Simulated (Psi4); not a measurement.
**C2H5AlN2 (SMILES C#[C][Al]([NH2])[NH2]) at CCSD(T)/6-31G (sweep point 3)**

Aim: the energy change on altering one bond length of C2H5AlN2 at CCSD(T)/6-31G (sweep point 3), from 2 runs. 

The calculation is run with Psi4 1.11.

## Step 1: Starting point

The species is C2H5AlN2 (10 atoms), meant as a singlet with charge 0. SMILES: `C#[C][Al]([NH2])[NH2]`. The coordinates come from a PBE0-D4/def2-TZVP relaxation.

Bond lengths: C1–C2 1.210 Å, C2–Al3 1.908 Å, Al3–N4 1.763 Å, Al3–N5 1.763 Å, C1–H6 1.067 Å, N4–H7 1.006 Å, N4–H8 1.006 Å, N5–H9 1.006 Å, N5–H10 1.006 Å. Some angles: C1–C2–Al3 180.0°, C2–Al3–N4 118.9°, C2–Al3–N5 118.9°, N4–Al3–N5 122.2°, C2–C1–H6 180.0°, Al3–N4–H7 126.4°, Al3–N4–H8 123.3°, Al3–N5–H9 123.3°, Al3–N5–H10 126.4°, H7–N4–H8 110.4°.

## Step 2: A single-point energy at CCSD(T)/6-31G (sweep point 3)

File input.in:

```
memory 1600 mb

molecule molecule1 {
  C     -2.368100     1.221100     0.873300
  C     -1.345900     0.693600     0.497800
  Al     0.265700    -0.138000    -0.094200
  N      0.247600    -1.861100    -0.467000
  N      1.722400     0.842900    -0.249900
  H     -3.269100     1.686000     1.204200
  H      1.027400    -2.410800    -0.785900
  H     -0.574800    -2.435200    -0.383700
  H      1.750000     1.827100    -0.041300
  H      2.627700     0.523400    -0.550300
  units angstrom
  symmetry c1
}

set reference rhf
set puream true
set scf_type pk
set num_frozen_docc 9

E, wfn = energy('ccsd(t)/6-31G', return_wfn=True)
```

On the command line:

```console
psi4 -n 1 input.in input.out
```

input.out, cut to the lines that bear on the results:

```text
[...]
  Running in c1 symmetry.
[...]
  Nuclear repulsion =  183.107231259528220
[...]
  Multiplicity = 1
[...]
  Nalpha       = 22
  Nbeta        = 22
[...]
    Number of basis functions: 59
[...]
   @RHF iter   1:  -429.19050385819548   -1.37701e+00   1.12018e-02 ADIIS/DIIS
[...]
   @RHF iter  12:  -429.40065791798293   -1.47793e-12   2.17038e-09 DIIS
[...]
    Orbital Energies [Eh]
    ---------------------
    Doubly Occupied:
       1A    -58.475993     2A    -15.515990     3A    -15.515982
       4A    -11.233963     5A    -11.207073     6A     -4.901498
       7A     -3.215928     8A     -3.215490     9A     -3.215345
      10A     -1.103880    11A     -1.092196    12A     -1.010703
      13A     -0.721584    14A     -0.636763    15A     -0.624472
      16A     -0.622593    17A     -0.529280    18A     -0.521868
      19A     -0.415133    20A     -0.388055    21A     -0.384048
      22A     -0.377037
[...]
  @RHF Final Energy:  -429.40065791798293
   => Energetics <=
    Nuclear Repulsion Energy =            183.1072312595282199
    One-Electron Energy =                -955.1660330414938471
    Two-Electron Energy =                 342.6581438639826729
    Total Energy =                       -429.4006579179829259
[...]
 Multipole Moments:
 ------------------------------------------------------------------------------------
     Multipole            Electronic (a.u.)      Nuclear  (a.u.)        Total (a.u.)
 ------------------------------------------------------------------------------------
 L = 1.  Multiply by 2.5417464519 to convert [e a0] to [Debye]
 Dipole X            :         -1.4023251            1.5795629            0.1772378
 Dipole Y            :          0.7232124           -0.8146563           -0.0914439
 Dipole Z            :          0.5152768           -0.5806698           -0.0653930
 Magnitude           :                                                    0.2098844
[...]
      * MP2 total energy                      = -429.830223892349522
[...]
      * CCSD total energy                     = -429.858810307842077
[...]
      * CCSD(T) total energy                  = -429.870859903657617
[...]
```

It took 27 s on 1 thread of Intel Xeon at 2.50GHz (Skylake/Cascade Lake), shared host; peak memory 0.24 GiB.

## Step 3: The distorted shape, same level

File c2h5aln2.in:

```
memory 1600 mb

molecule {
  0 1
  C     -2.572519     1.326589     0.948392
  C     -1.345900     0.693600     0.497800
  Al     0.265700    -0.138000    -0.094200
  N      0.247600    -1.861100    -0.467000
  N      1.722400     0.842900    -0.249900
  H     -3.473519     1.791489     1.279292
  H      1.027400    -2.410800    -0.785900
  H     -0.574800    -2.435200    -0.383700
  H      1.750000     1.827100    -0.041300
  H      2.627700     0.523400    -0.550300
  symmetry c1
}

set basis 6-31G
set reference rhf
set puream true
set scf_type pk
set num_frozen_docc 9

e_tot, wfn = energy("ccsd(t)", return_wfn=True)
```

On the command line:

```console
psi4 -n 1 c2h5aln2.in c2h5aln2.out
```

c2h5aln2.out, cut to the lines that bear on the results:

```text
[...]
  Running in c1 symmetry.
[...]
  Nuclear repulsion =  178.587798335301386
[...]
  Multiplicity = 1
[...]
  Nalpha       = 22
  Nbeta        = 22
[...]
    Number of basis functions: 59
[...]
   @RHF iter   1:  -429.09773722182877   -1.63223e+00   1.13500e-02 ADIIS/DIIS
[...]
   @RHF iter  13:  -429.31623331956973   -1.30740e-12   3.74720e-09 DIIS
[...]
    Orbital Energies [Eh]
    ---------------------
    Doubly Occupied:
       1A    -58.486216     2A    -15.518626     3A    -15.518618
       4A    -11.296280     5A    -11.268748     6A     -4.910894
       7A     -3.225301     8A     -3.225029     9A     -3.224878
      10A     -1.106271    11A     -1.094548    12A     -0.937967
      13A     -0.745487    14A     -0.637653    15A     -0.626745
      16A     -0.620757    17A     -0.531776    18A     -0.526599
      19A     -0.414249    20A     -0.379468    21A     -0.342902
      22A     -0.342263
[...]
  @RHF Final Energy:  -429.31623331956973
   => Energetics <=
    Nuclear Repulsion Energy =            178.5877983353013860
    One-Electron Energy =                -945.8455099483028334
    Two-Electron Energy =                 337.9414782934317145
    Total Energy =                       -429.3162333195697329
[...]
 Multipole Moments:
 ------------------------------------------------------------------------------------
     Multipole            Electronic (a.u.)      Nuclear  (a.u.)        Total (a.u.)
 ------------------------------------------------------------------------------------
 L = 1.  Multiply by 2.5417464519 to convert [e a0] to [Debye]
 Dipole X            :         -1.3221119            1.5067262            0.1846144
 Dipole Y            :          0.6818176           -0.7770694           -0.0952518
 Dipole Z            :          0.4858058           -0.5539137           -0.0681079
 Magnitude           :                                                    0.2186185
[...]
      * MP2 total energy                      = -429.787374669470182
[...]
      * CCSD total energy                     = -429.807150761606181
[...]
      * CCSD(T) total energy                  = -429.823966948313114
[...]
```

It took 35 s on 1 thread of Intel Xeon at 2.50GHz (Skylake/Cascade Lake), shared host; peak memory 0.24 GiB.

## Step 4: Summary of results

Level: CCSD(T)/6-31G (sweep point 3), 9 core orbitals frozen.

| quantity | value |
| --- | --- |
| first shape: total energy | -429.87086 Eh |
| first shape: HOMO energy (Hartree–Fock orbitals) | -10.26 eV |
| first shape: LUMO energy (Hartree–Fock orbitals) | 3.18 eV |
| first shape: HOMO–LUMO gap (Hartree–Fock orbitals) | 13.44 eV |
| first shape: correlation energy (9 core orbitals frozen) | -470.2 mEh |
| first shape: (T) correction | -12.05 mEh |
| first shape: T1 diagnostic | 0.015 |
| distorted shape: total energy | -429.82397 Eh |
| distorted shape: HOMO energy (Hartree–Fock orbitals) | -9.31 eV |
| distorted shape: LUMO energy (Hartree–Fock orbitals) | 2.56 eV |
| distorted shape: HOMO–LUMO gap (Hartree–Fock orbitals) | 11.87 eV |
| distorted shape: correlation energy (9 core orbitals frozen) | -507.7 mEh |
| distorted shape: (T) correction | -16.82 mEh |
| distorted shape: T1 diagnostic | 0.018 |
| energy change with the C1–C2 bond stretched from 1.210 to 1.452 Å | 1.276 eV |

In words: With the C1–C2 bond stretched from 1.210 to 1.452 Å the energy rises by 1.28 eV (123 kJ/mol). The first shape isn't relaxed at this level, so the change isn't measured from a minimum. The triples (first shape) make up 2.6 % of the correlation energy. The triples (distorted shape) make up 3.3 % of the correlation energy.
